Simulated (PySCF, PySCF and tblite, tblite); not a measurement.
**C₅H₁₁NOSi₂: a path driven as rotation about a bond, and NMR exchange**

Aim: the barrier and rate of rotation about a bond in C₅H₁₁NOSi₂ (`C=C[SiH2]/C=C(\[SiH3])NC=O`), and what it does to NMR lines.

Programs: PySCF 2.14.0 with density-fitted response routines of our own, and tblite 0.8.0. All values are computed, except where a source is named. Atoms count from 0 throughout.

## 1. The molecule as given

20 atoms, charge 0, multiplicity 1; geometry from: force field or distance geometry start.

Bonds of the start (Å): C0–C1 1.35, C0–H10 1.08, C0–H9 1.09, C1–H11 1.09, C1–Si2 1.82, C3–C4 1.36, C3–H14 1.09, C4–N6 1.40, C4–Si5 1.91, C7–H19 1.10, C7–O8 1.23, N6–C7 1.38, N6–H18 1.01, Si2–C3 1.86, Si2–H12 1.48, Si2–H13 1.48, Si5–H15 1.48, Si5–H16 1.48, Si5–H17 1.49.

## 2. GFN2-xTB relaxation, start minimum

Job settings and geometry (Å):

```
{"job": {"xc": "GFN2-xTB", "basis": "xTB", "kind": "relax"}, "charge": 0, "multiplicity": 1}
C      2.504100    -0.953600     1.875300
C      2.198000    -1.447800     0.659200
Si     1.909600    -0.504800    -0.868300
C      0.555900     0.751100    -0.645400
C     -0.778800     0.610200    -0.443100
Si    -1.686900    -1.070700    -0.382000
N     -1.486800     1.809500    -0.310400
C     -2.833000     2.006800    -0.099300
O     -3.723100     1.167700    -0.002800
H      2.580100     0.115100     2.066500
H      2.649800    -1.614000     2.722400
H      2.119200    -2.529900     0.540800
H      1.538700    -1.422600    -1.964500
H      3.141000     0.221700    -1.255300
H      0.996900     1.742600    -0.663400
H     -0.721900    -2.183900    -0.568200
H     -2.668400    -1.161300    -1.482100
H     -2.296200    -1.272600     0.959600
H     -0.945200     2.664600    -0.347800
H     -3.058100     3.082500    -0.026600
```

Started as:

```console
> OMP_NUM_THREADS=1 python ens_run.py task.json out
```

This one command runs the whole study; its stages follow in the order run.

What it wrote:

```text
step      E/eV     max force
  0    -725.99129    2.410
  1    -726.08436    1.503
  2    -726.12771    0.585
  3    -726.14736    0.475
  4    -726.17738    0.510
  5    -726.20007    0.359
  6    -726.21435    0.324
  7    -726.22918    0.359
  8    -726.24551    0.351
  9    -726.25921    0.314
 10    -726.26991    0.366
 11    -726.28027    0.362
 12    -726.29335    0.317
 13    -726.30847    0.394
 14    -726.32059    0.317
 15    -726.32842    0.176
 16    -726.33368    0.210
 17    -726.33801    0.216
 18    -726.34143    0.145
 19    -726.34345    0.099
 20    -726.34474    0.082
 21    -726.34585    0.094
 22    -726.34686    0.090
 23    -726.34762    0.058
 24    -726.34816    0.059
 25    -726.34867    0.055
 26    -726.34921    0.056
 27    -726.34969    0.051
 28    -726.35003    0.035
 29    -726.35029    0.035
 30    -726.35056    0.040
 31    -726.35092    0.047
 32    -726.35135    0.055
 33    -726.35178    0.051
 34    -726.35211    0.044
 35    -726.35234    0.031
 36    -726.35254    0.031
 37    -726.35277    0.045
 38    -726.35302    0.057
 39    -726.35324    0.044
 40    -726.35341    0.028
 41    -726.35354    0.026
 42    -726.35369    0.041
 43    -726.35385    0.047
 44    -726.35403    0.032
 45    -726.35418    0.026
 46    -726.35431    0.024
 47    -726.35444    0.039
 48    -726.35457    0.038
 49    -726.35469    0.025
 50    -726.35479    0.024
 51    -726.35487    0.023
 52    -726.35495    0.028
 53    -726.35504    0.023
 54    -726.35514    0.024
 55    -726.35525    0.027
 56    -726.35535    0.024
 57    -726.35545    0.024
 58    -726.35556    0.022
 59    -726.35566    0.025
 60    -726.35576    0.022
 61    -726.35587    0.027
 62    -726.35599    0.024
 63    -726.35612    0.024
 64    -726.35625    0.023
 65    -726.35637    0.029
 66    -726.35649    0.032
 67    -726.35665    0.049
 68    -726.35683    0.034
 69    -726.35699    0.034
 70    -726.35710    0.022
 71    -726.35720    0.024
 72    -726.35734    0.029
 73    -726.35749    0.031
 74    -726.35763    0.021
 75    -726.35770    0.018
 76    -726.35776    0.018
 77    -726.35783    0.021
 78    -726.35790    0.023
 79    -726.35797    0.018
 80    -726.35802    0.016
 81    -726.35807    0.020
 82    -726.35814    0.021
 83    -726.35820    0.023
 84    -726.35826    0.017
 85    -726.35833    0.026
 86    -726.35843    0.028
 87    -726.35857    0.031
 88    -726.35877    0.039
 89    -726.35898    0.034
 90    -726.35914    0.023
 91    -726.35924    0.022
 92    -726.35932    0.024
 93    -726.35942    0.025
 94    -726.35955    0.024
 95    -726.35975    0.033
 96    -726.36002    0.041
 97    -726.36037    0.050
 98    -726.36081    0.058
 99    -726.36130    0.055
100    -726.36180    0.051
101    -726.36232    0.060
102    -726.36276    0.088
103    -726.36320    0.090
104    -726.36377    0.065
105    -726.36456    0.081
106    -726.36514    0.073
107    -726.36587    0.083
108    -726.36673    0.131
109    -726.36712    0.080
110    -726.36773    0.048
111    -726.36813    0.052
112    -726.36859    0.046
113    -726.36909    0.046
114    -726.36961    0.045
115    -726.36990    0.051
116    -726.37016    0.043
117    -726.37037    0.036
118    -726.37087    0.038
119    -726.37105    0.048
120    -726.37143    0.048
121    -726.37188    0.067
122    -726.37263    0.065
123    -726.37347    0.061
124    -726.37382    0.121
125    -726.37381    0.138
126    -726.37468    0.058
127    -726.37489    0.028
128    -726.37520    0.033
129    -726.37537    0.029
130    -726.37552    0.027
131    -726.37568    0.027
132    -726.37586    0.029
133    -726.37603    0.027
134    -726.37618    0.023
135    -726.37633    0.043
136    -726.37652    0.034
137    -726.37677    0.042
138    -726.37714    0.050
139    -726.37756    0.068
140    -726.37815    0.076
141    -726.37924    0.088
142    -726.38069    0.095
143    -726.38176    0.113
144    -726.38294    0.096
145    -726.38408    0.083
146    -726.38613    0.131
147    -726.38734    0.104
148    -726.38888    0.104
149    -726.39055    0.058
150    -726.39110    0.066
151    -726.39157    0.045
152    -726.39192    0.048
153    -726.39235    0.073
154    -726.39291    0.052
155    -726.39391    0.065
156    -726.39433    0.067
157    -726.39484    0.051
158    -726.39525    0.040
159    -726.39567    0.044
160    -726.39601    0.040
161    -726.39627    0.033
162    -726.39646    0.026
163    -726.39661    0.029
164    -726.39673    0.029
165    -726.39685    0.028
166    -726.39696    0.028
167    -726.39705    0.028
168    -726.39712    0.024
169    -726.39718    0.019
170    -726.39724    0.014
171    -726.39728    0.012
172    -726.39732    0.014
173    -726.39736    0.014
174    -726.39741    0.017
175    -726.39746    0.016
176    -726.39753    0.018
177    -726.39760    0.021
178    -726.39770    0.022
179    -726.39781    0.026
180    -726.39792    0.022
181    -726.39802    0.024
182    -726.39813    0.024
183    -726.39822    0.027
184    -726.39832    0.025
185    -726.39842    0.027
186    -726.39854    0.027
187    -726.39866    0.031
188    -726.39881    0.029
189    -726.39894    0.023
190    -726.39904    0.018
191    -726.39912    0.018
192    -726.39919    0.033
193    -726.39924    0.021
194    -726.39930    0.014
195    -726.39933    0.010
196    -726.39936    0.012
197    -726.39942    0.018
198    -726.39948    0.022
199    -726.39954    0.017
200    -726.39960    0.019
201    -726.39968    0.025
202    -726.39978    0.026
203    -726.39988    0.028
204    -726.39997    0.022
205    -726.40005    0.022
206    -726.40014    0.028
207    -726.40024    0.028
208    -726.40034    0.034
209    -726.40044    0.024
210    -726.40057    0.028
211    -726.40067    0.035
212    -726.40076    0.026
213    -726.40083    0.014
214    -726.40087    0.016
215    -726.40092    0.024
216    -726.40097    0.024
217    -726.40100    0.016
218    -726.40103    0.014
219    -726.40105    0.010
220    -726.40108    0.012
221    -726.40110    0.011
222    -726.40112    0.010
223    -726.40114    0.009
224    -726.40116    0.013
225    -726.40119    0.016
226    -726.40122    0.014
227    -726.40125    0.012
228    -726.40128    0.010
229    -726.40130    0.011
230    -726.40132    0.010
231    -726.40134    0.008
232    -726.40135    0.007
233    -726.40137    0.007
234    -726.40138    0.008
235    -726.40139    0.008
236    -726.40140    0.005
237    -726.40140    0.005
238    -726.40141    0.004
239    -726.40141    0.005
240    -726.40141    0.003
241    -726.40141    0.003
242    -726.40141    0.002
```

The energy fell by 0.410 eV, and the atoms moved 0.60 Å (root mean square).

## 3. Relaxed scan, rotation

Job settings and geometry (Å):

```
{"job": {"xc": "GFN2-xTB", "basis": "xTB", "coordinate": [["t", [3, 4, 6, 7], 0.25], ["t", [3, 4, 6, 18], 0.25], ["t", [5, 4, 6, 7], 0.25], ["t", [5, 4, 6, 18], 0.25]], "kind": "drive"}, "charge": 0, "multiplicity": 1}
C      1.750826    -1.188826     1.742014
C      2.390315    -1.365386     0.597304
Si     1.947194    -0.534701    -1.036089
C      0.673245     0.820911    -0.790247
C     -0.613709     0.708716    -0.452020
Si    -1.603224    -0.890036    -0.128842
N     -1.354320     1.893536    -0.319540
C     -2.647280     1.890159     0.013926
O     -3.290942     0.884317     0.228843
H      0.898599    -0.531509     1.814154
H      2.036365    -1.691155     2.654670
H      3.237436    -2.041885     0.581744
H      1.517669    -1.534187    -2.020378
H      3.162003     0.130093    -1.546226
H      1.054043     1.831587    -0.940400
H     -0.589296    -1.943708    -0.338365
H     -2.610755    -1.096240    -1.163267
H     -1.993364    -0.996063     1.273111
H     -0.874591     2.770226    -0.487417
H     -3.095362     2.894829     0.081694
```

What it wrote:

```text
point  coordinate     E/eV
  0     14.700     -726.37364
  1     29.300     -726.29958
  2     44.100     -726.19210
  3     59.100     -726.06525
  4     74.700     -725.98485
  5     90.200     -725.96089
  6    105.500     -725.97994
  7    120.500     -726.01366
  8    135.400     -726.04170
  9    150.200     -726.05279
 10    165.100     -726.05248
 11    180.100     -726.04429
```

The highest point is number 5, 9.5 kcal/mol above the first.

## 4. Nudged elastic band, leg 1

The job, as its differences from that of step 3:

```diff
@@ -1,2 +1,2 @@
-{"job": {"xc": "GFN2-xTB", "basis": "xTB", "coordinate": [["t", [3, 4, 6, 7], 0.25], ["t", [3, 4, 6, 18], 0.25], ["t", [5, 4, 6, 7], 0.25], ["t", [5, 4, 6, 18], 0.25]], "kind": "drive"}, "charge": 0, "multiplicity": 1}
+{"job": {"xc": "GFN2-xTB", "basis": "xTB", "kind": "neb"}, "charge": 0, "multiplicity": 1}
 C      1.750826    -1.188826     1.742014
```

What it wrote:

```text
image   E - E0 / eV
  0       0.0000
  1       0.1324
  2       0.4257
  3       0.3706
  4       0.3518
  5       0.3303
  6       0.3152
```

The highest point is number 2, 9.8 kcal/mol above the first.

## 5. Saddle search, leg 1

Job settings and geometry (Å):

```
{"job": {"xc": "GFN2-xTB", "basis": "xTB", "kind": "saddle"}, "charge": 0, "multiplicity": 1}
C      1.471119    -0.988633     1.876446
C      2.191113    -1.281086     0.803813
Si     2.018075    -0.453646    -0.878688
C      0.618187     0.802941    -0.841277
C     -0.681519     0.544250    -0.735272
Si    -1.532832    -1.143172    -0.592642
N     -1.593940     1.652054    -0.634922
C     -2.065392     2.039160     0.559168
O     -1.797486     1.508997     1.609673
H      0.700854    -0.234142     1.859461
H      1.615102    -1.488606     2.823117
H      2.953041    -2.048187     0.889142
H      1.782238    -1.462489    -1.920913
H      3.255791     0.278572    -1.196763
H      0.916792     1.847903    -0.861139
H     -0.872029    -2.073247    -1.511960
H     -2.917714    -0.929780    -1.032436
H     -1.493203    -1.649010     0.773330
H     -1.831286     2.161215    -1.470994
H     -2.736911     2.916907     0.482855
```

What it wrote:

```text
step      E/eV     max force
  0    -725.97576   0.0514
  1    -725.97280   0.0897
  2    -725.96933   0.2442
  3    -725.97221   0.0580
  4    -725.97143   0.0681
  5    -725.97087   0.0885
  6    -725.97086   0.0667
  7    -725.97099   0.1132
  8    -725.97227   0.1110
  9    -725.97449   0.0977
 10    -725.97564   0.1762
 11    -725.97564   0.0621
 12    -725.97669   0.0485
 13    -725.97773   0.0651
 14    -725.97857   0.0357
 15    -725.97857   0.1125
 16    -725.97906   0.0230
 17    -725.97955   0.0263
 18    -725.97986   0.0203
 19    -725.97996   0.0229
 20    -725.97995   0.0193
 21    -725.98004   0.0057
 22    -725.98004   0.0022
lowest wavenumbers (cm-1): -66.6 40.7 54.9 84.5 99.5 119.6
```

Point group C1; 1 imaginary mode, 67i cm⁻¹, carried by O8, Si5, H18. It was not shown to link both ends.

## 6. Saddle search, other pyramid

Job settings and geometry (Å):

```
{"job": {"xc": "GFN2-xTB", "basis": "xTB", "kind": "saddle"}, "charge": 0, "multiplicity": 1}
C      1.405241    -1.029233     1.784834
C      2.183873    -1.261797     0.738482
Si     2.023982    -0.414910    -0.935828
C      0.600462     0.813681    -0.865858
C     -0.689364     0.527120    -0.727976
Si    -1.544147    -1.155440    -0.594210
N     -1.620379     1.611812    -0.550182
C     -2.215608     2.176710    -1.612178
O     -2.047612     1.840901    -2.759074
H      0.599359    -0.313117     1.751563
H      1.538483    -1.538709     2.727946
H      2.982313    -1.988788     0.841246
H      1.807035    -1.408202    -1.998334
H      3.252010     0.337449    -1.238760
H      0.876938     1.864432    -0.872012
H     -0.584803    -2.242177    -0.762257
H     -2.546471    -1.176549    -1.671948
H     -2.233790    -1.226694     0.691145
H     -1.780256     1.965842     0.379524
H     -2.895922     3.001762    -1.322826
```

What it wrote:

```text
step      E/eV     max force
  0    -725.90352   0.6296
  1    -725.93509   0.2480
  2    -725.94268   0.1244
  3    -725.94394   0.0778
  4    -725.94411   0.0457
  5    -725.94422   0.0253
  6    -725.94450   0.0466
  7    -725.94456   0.0085
  8    -725.94458   0.0024
lowest wavenumbers (cm-1): -73.5 44.5 63.1 78.6 106.2 113.3
```

Point group C1; 1 imaginary mode, 74i cm⁻¹, carried by O8, Si5, H18. It was not shown to link both ends.

## 7. Shieldings, start: BP86/pcSseg-1 in acetone

Job settings and geometry (Å):

```
{"job": {"kind": "nmr", "xc": "BP86", "basis": "pcSseg-1", "solvent": "acetone", "pop": false}, "charge": 0, "multiplicity": 1}
C      1.750826    -1.188826     1.742014
C      2.390315    -1.365386     0.597304
Si     1.947194    -0.534701    -1.036089
C      0.673245     0.820911    -0.790247
C     -0.613709     0.708716    -0.452020
Si    -1.603224    -0.890036    -0.128842
N     -1.354320     1.893536    -0.319540
C     -2.647280     1.890159     0.013926
O     -3.290942     0.884317     0.228843
H      0.898599    -0.531509     1.814154
H      2.036365    -1.691155     2.654670
H      3.237436    -2.041885     0.581744
H      1.517669    -1.534187    -2.020378
H      3.162003     0.130093    -1.546226
H      1.054043     1.831587    -0.940400
H     -0.589296    -1.943708    -0.338365
H     -2.610755    -1.096240    -1.163267
H     -1.993364    -0.996063     1.273111
H     -0.874591     2.770226    -0.487417
H     -3.095362     2.894829     0.081694
```

What it wrote:

```text
coarse grid: 17648 points
cycle   1  E = -905.8118414848  dE =  9.838e-01  |g| = 9.647e-01  |ddm| = 4.171e+00
cycle   2  E = -904.8760996183  dE =  9.357e-01  |g| = 2.257e+00  |ddm| = 3.031e+00
cycle   3  E = -905.9625225207  dE = -1.086e+00  |g| = 4.474e-01  |ddm| = 2.549e+00
cycle   4  E = -906.0039641494  dE = -4.144e-02  |g| = 1.339e-01  |ddm| = 4.625e-01
cycle   5  E = -906.0075336305  dE = -3.569e-03  |g| = 6.291e-02  |ddm| = 1.594e-01
cycle   6  E = -906.0084442504  dE = -9.106e-04  |g| = 2.060e-02  |ddm| = 6.992e-02
cycle   7  E = -906.0085391334  dE = -9.488e-05  |g| = 9.978e-03  |ddm| = 2.601e-02
cycle   8  E = -906.0085637180  dE = -2.458e-05  |g| = 1.576e-03  |ddm| = 8.512e-03
cycle   9  E = -906.0085642715  dE = -5.535e-07  |g| = 5.589e-04  |ddm| = 1.963e-03
final grid: 161184 points
cycle  10  E = -906.0922407156  dE = -5.090e-05  |g| = 8.419e-03  |ddm| = 4.604e-02
cycle  11  E = -906.0921648713  dE =  7.584e-05  |g| = 2.112e-02  |ddm| = 2.063e-02
cycle  12  E = -906.0922527402  dE = -8.787e-05  |g| = 2.561e-03  |ddm| = 1.693e-02
cycle  13  E = -906.0922540272  dE = -1.287e-06  |g| = 5.551e-04  |ddm| = 2.521e-03
cycle  14  E = -906.0922540944  dE = -6.713e-08  |g| = 1.931e-04  |ddm| = 5.891e-04
cycle  15  E = -906.0922541027  dE = -8.321e-09  |g| = 6.276e-05  |ddm| = 1.929e-04
cycle  16  E = -906.0922541036  dE = -9.165e-10  |g| = 2.388e-05  |ddm| = 6.997e-05
converged SCF energy = -906.0922541036

GIAO shielding tensors (ppm)
atom      isotropic    diamagn.    paramagn.     s11        s22        s33       span
  0 C       39.746     257.699    -217.952    -79.698     33.447    165.491    245.189
  1 C       43.901     261.169    -217.268    -66.895     27.766    170.832    237.727
  2 Si     395.513     883.437    -487.924    355.138    396.786    434.615     79.477
  3 C       68.704     260.425    -191.720    -19.931     68.716    157.329    177.260
  4 C       29.736     260.109    -230.373    -84.681     24.208    149.682    234.364
  5 Si     425.442     882.722    -457.280    400.976    409.404    465.946     64.971
  6 N       65.418     329.506    -264.088    -54.392    110.121    140.525    194.916
  7 C       21.970     244.319    -222.348    -59.729     34.310     91.330    151.060
  8 O      -50.050     409.195    -459.244   -305.549   -153.181    308.580    614.129
  9 H       25.496      36.274     -10.778     22.415     25.268     28.804      6.389
 10 H       25.015      28.898      -3.883     22.679     24.786     27.580      4.900
 11 H       25.153      28.291      -3.139     23.860     24.891     26.707      2.847
 12 H       26.803      30.558      -3.755     23.724     25.540     31.145      7.421
 13 H       27.076      29.714      -2.638     23.751     25.483     31.995      8.244
 14 H       25.662      33.868      -8.206     23.416     25.228     28.342      4.926
 15 H       27.481      33.365      -5.884     23.243     27.855     31.345      8.102
 16 H       26.806      30.505      -3.699     22.888     26.255     31.274      8.387
 17 H       26.798      31.586      -4.788     23.162     26.514     30.719      7.557
 18 H       23.988      33.387      -9.398     21.719     24.414     25.832      4.112
 19 H       23.579      23.750      -0.171     19.692     23.765     27.281      7.588
```

Run time: 42 s. Hardware: 1 thread of Arm Neoverse V2, shared host; peak memory 0.93 GiB.

Key values: HOMO -5.95 eV, LUMO -1.98 eV; dipole 4.80 D.

[end of part 1 of 2]
